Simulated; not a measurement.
**doublet GeH2O+: levels of theory compared**

Aim: a comparison of 6 runs (U-revPBE/STO-3G, U-wB97M-V/STO-3G, U-wB97X/STO-3G, UB2PLYP/STO-3G, UBCCD(T)/STO-3G, FCI/STO-3G) of doublet GeH2O+. 

Program for the calculation: unnamed code.

51 further runs of the same task are left out: 3 that didn't finish, 48 set aside as unsound or not needed.

## 1. The molecule

The species is GeH2O+ (4 atoms), meant as a doublet with charge +1. As SMILES of the parent species, `[O]=[GeH2]`. Geometry: a GFN2-xTB relaxation, a rough one for these elements and not checked as a minimum. That shape belongs to the parent species and isn't relaxed for this state.

Bond lengths: O1–Ge2 1.574 Å, Ge2–H3 1.525 Å, Ge2–H4 1.525 Å. Angles: O1–Ge2–H3 124.2°, O1–Ge2–H4 124.2°, H3–Ge2–H4 111.5°.

## 2. A single-point energy at U-revPBE/STO-3G (run 1)

The input, molecule.yaml:

```yaml
crystal:
  periodic: [false, false, false]
  atoms:
    - {symbol: O, position_ang: [-0.057340, -0.939430, 1.305970]}
    - {symbol: Ge, position_ang: [-0.001210, -0.020580, 0.028630]}
    - {symbol: H, position_ang: [-1.112200, 0.070350, -1.011580]}
    - {symbol: H, position_ang: [1.170750, 0.889670, -0.323020]}
basis:
  gaussian: {orbitals: STO-3G}
total_charge: 1
magnetization: {spin_polarized: true, initial_magnetization: 1}
hamiltonian: {xc: {name: revPBE}}
accuracy: high
```

Launch:

```console
$ dft run molecule.yaml --threads 1 --pin off --max-ram 2610MiB --events-out events.jsonl --progress --plain --runs-dir runs
```

The log of the run:

```text
Warning: RAYON_NUM_THREADS=1 ignored (pool sized by the plan → 1); use --threads N
Functional definition: revPBE
  name "revPBE"
  parameter kappa = 1.245
  parameter beta = 0.06672455060314922
  exchange = pbe_x(kappa = kappa, mu = beta*pi^2/3)
  correlation = pbe_c(beta = beta)
361 factors; integrals over basis functions are off by at most 2.1e-8 eV
mean field evaluation 1: about -57661.5585 eV, gradient 2.1e2 eV
mean field evaluation 2: about -57593.6001 eV, gradient 1.4e2 eV
mean field evaluation 4: about -57740.8142 eV, gradient 1.3e2 eV
mean field evaluation 8: about -57818.5400 eV, gradient 5.2e1 eV
mean field evaluation 16: about -57904.3503 eV, gradient 2.5e-4 eV
mean field -57904.35025733 eV, -2127.9456229786 hartree, gradient 1.5e-8 eV, S^2 0.758731; 0 other end points of the search recorded, 0 dependent functions left out
reference -57904.35025924 eV, -2127.9456230490 hartree; 21, 20 occupied and 4, 5 virtual orbitals, 361 factors
Total energy: -57904.35025924 eV, -2127.9456230490 hartree
```

Run time: 2.3 s. Hardware: 1 thread of Arm Neoverse V1, shared host; peak memory 0.12 GiB.

## 3. A single-point energy at U-wB97M-V/STO-3G (run 2)

The input, job.yaml:

```yaml
crystal:
  periodic: [false, false, false]
  atoms:
    - {symbol: O, position_ang: [-0.057340, -0.939430, 1.305970]}
    - {symbol: Ge, position_ang: [-0.001210, -0.020580, 0.028630]}
    - {symbol: H, position_ang: [-1.112200, 0.070350, -1.011580]}
    - {symbol: H, position_ang: [1.170750, 0.889670, -0.323020]}
basis:
  gaussian:
    orbitals: STO-3G
total_charge: 1
magnetization:
  spin_polarized: true
  initial_magnetization: 1
hamiltonian:
  xc: {name: wB97M-V}
accuracy: high
```

Launch:

```console
$ dft run job.yaml --threads 1 --pin off --max-ram 2610MiB --events-out events.jsonl --progress --plain --runs-dir runs
```

The log of the run, cut to the lines that bear on the results:

```text
Warning: RAYON_NUM_THREADS=1 ignored (pool sized by the plan → 1); use --threads N
Functional definition: wB97M-V
  name "wB97M-V"
[...]
  gx(w, u) = 1 - cx + cx01*u + cx10*w
  gss(w, u) = css00 + css04*u^4 + css10*w + css20*w^2 + css43*w^4*u^3
  gos(w, u) = cos00 + cos10*w + (cos20 + cos21*u)*w^2 + (cos60 + cos61*u)*w^6
[...]
      + integral(e_c_pw_mod_opposite_spin*gos(b97_w_opposite, b97_u_opposite)) + vv10(b, c)
361 factors; integrals over basis functions are off by at most 2.1e-8 eV
113 factors; integrals over basis functions are off by at most 1.1e-9 eV
[...]
mean field -57911.39605527 eV, -2128.2045512772 hartree, gradient 5.7e-8 eV, S^2 0.762814; 0 other end points of the search recorded, 0 dependent functions left out
reference -57911.39605728 eV, -2128.2045513510 hartree; 21, 20 occupied and 4, 5 virtual orbitals, 361 factors
Total energy: -57911.39605728 eV, -2128.2045513510 hartree
```

It took 25 s on 1 thread of Arm Neoverse V1, shared host; peak memory 0.46 GiB.

## 4. The energy at U-wB97X/STO-3G (run 3)

The input, molecule.yaml:

```yaml
crystal:
  periodic: [false, false, false]
  atoms:
    - symbol: O
      position_ang: [-0.057340, -0.939430, 1.305970]
    - symbol: Ge
      position_ang: [-0.001210, -0.020580, 0.028630]
    - symbol: H
      position_ang: [-1.112200, 0.070350, -1.011580]
    - symbol: H
      position_ang: [1.170750, 0.889670, -0.323020]
basis:
  gaussian:
    orbitals: STO-3G
total_charge: 1
magnetization:
  spin_polarized: true
  initial_magnetization: 1
hamiltonian:
  xc: {name: wB97X}
accuracy: high
```

Launch:

```console
$ dft run molecule.yaml --threads 1 --pin off --max-ram 2610MiB --events-out events.jsonl --progress --plain --runs-dir runs
```

The log of the run, cut to the lines that bear on the results:

```text
Warning: RAYON_NUM_THREADS=1 ignored (pool sized by the plan → 1); use --threads N
Functional definition: wB97X
  name "wB97X"
[...]
      + exact_x_lr(omega)
[...]
      + integral(e_c_pw_opposite_spin*poly(b97_u_opposite, 1, cos1, cos2, cos3, cos4))
361 factors; integrals over basis functions are off by at most 2.1e-8 eV
113 factors; integrals over basis functions are off by at most 1.1e-9 eV
[...]
mean field -57910.39785823 eV, -2128.1678682125 hartree, gradient 6.0e-8 eV, S^2 0.769453; 0 other end points of the search recorded, 0 dependent functions left out
reference -57910.39785688 eV, -2128.1678681629 hartree; 21, 20 occupied and 4, 5 virtual orbitals, 361 factors
Total energy: -57910.39785688 eV, -2128.1678681629 hartree
```

It took 11 s on 1 thread of Arm Neoverse V1, shared host; peak memory 0.37 GiB.

Runs 4 to 5 aren't shown in full; the table further down has their settings and results.

## 5. The energy at FCI/STO-3G (run 6)

The input, molecule.yaml:

```yaml
crystal:
  periodic: [false, false, false]
  atoms:
    - {symbol: O, position_ang: [-0.057340, -0.939430, 1.305970]}
    - {symbol: Ge, position_ang: [-0.001210, -0.020580, 0.028630]}
    - {symbol: H, position_ang: [-1.112200, 0.070350, -1.011580]}
    - {symbol: H, position_ang: [1.170750, 0.889670, -0.323020]}
basis:
  gaussian:
    orbitals: STO-3G
total_charge: 1
magnetization:
  spin_polarized: true
  initial_magnetization: 1
accuracy: high
correlation:
  method: fci
  frozen_orbitals: {Ge: 9, H: 0, O: 1}
```

Launch:

```console
$ dft run molecule.yaml --threads 1 --pin off --max-ram 2610MiB --events-out events.jsonl --progress --plain --runs-dir runs
```

The log of the run, cut to the lines that bear on the results:

```text
Warning: RAYON_NUM_THREADS=1 ignored (pool sized by the plan → 1); use --threads N
Functional definition: HF
  name "HF"
[...]
361 factors; integrals over basis functions are off by at most 2.1e-8 eV
[...]
mean field -57865.15497085 eV, -2126.5052227678 hartree, gradient 2.2e-8 eV, S^2 0.778361; 4 other end points of the search recorded, 0 dependent functions left out
10 core orbitals not correlated: weight in the atoms' cores, before any rotation towards them, 1.000 or more for the frozen orbitals, at most 0.000 for the correlated occupied ones
reference -57865.08123291 eV, -2126.5025129486 hartree; 11, 10 occupied and 4, 5 virtual orbitals, 361 factors
state -57867.79238959 eV, -2126.6021461188 hartree
Total energy: -57867.79238959 eV, -2126.6021461188 hartree
```

Wall time 47 s (1 thread of Arm Neoverse V1, shared host); peak memory 0.51 GiB.

## 6. The series

| run | level | frozen core orbitals | energy (Eh) | ⟨S²⟩ | wall time |
| --- | --- | --- | --- | --- | --- |
| 1 | U-revPBE/STO-3G | – | -2127.945623 | 0.759 | 2.3 s |
| 2 | U-wB97M-V/STO-3G | – | -2128.204551 | 0.763 | 25 s |
| 3 | U-wB97X/STO-3G | – | -2128.167868 | 0.769 | 11 s |
| 4 | UB2PLYP/STO-3G | 10 | -2127.708222 | 0.770 | 2.6 s |
| 5 | UBCCD(T)/STO-3G | 10 | -2126.600391 | 0.778 | 0.9 s |
| 6 | FCI/STO-3G | 10 | -2126.602146 | – | 47 s |

## 7. Summary of results

| quantity | value |
| --- | --- |
| run 6: total energy | -2126.60215 Eh |
| run 6: correlation energy (10 core orbitals frozen) | -99.6 mEh |

What this shows: Against full CI in this basis: UBCCD(T) +1.8 mEh. Totals of different functionals can't be ranked against each other. In runs 1, 2, 3, 4, 5, 6 the basis is minimal, so the values are rough. All runs together took 88 s, the longest 47 s.
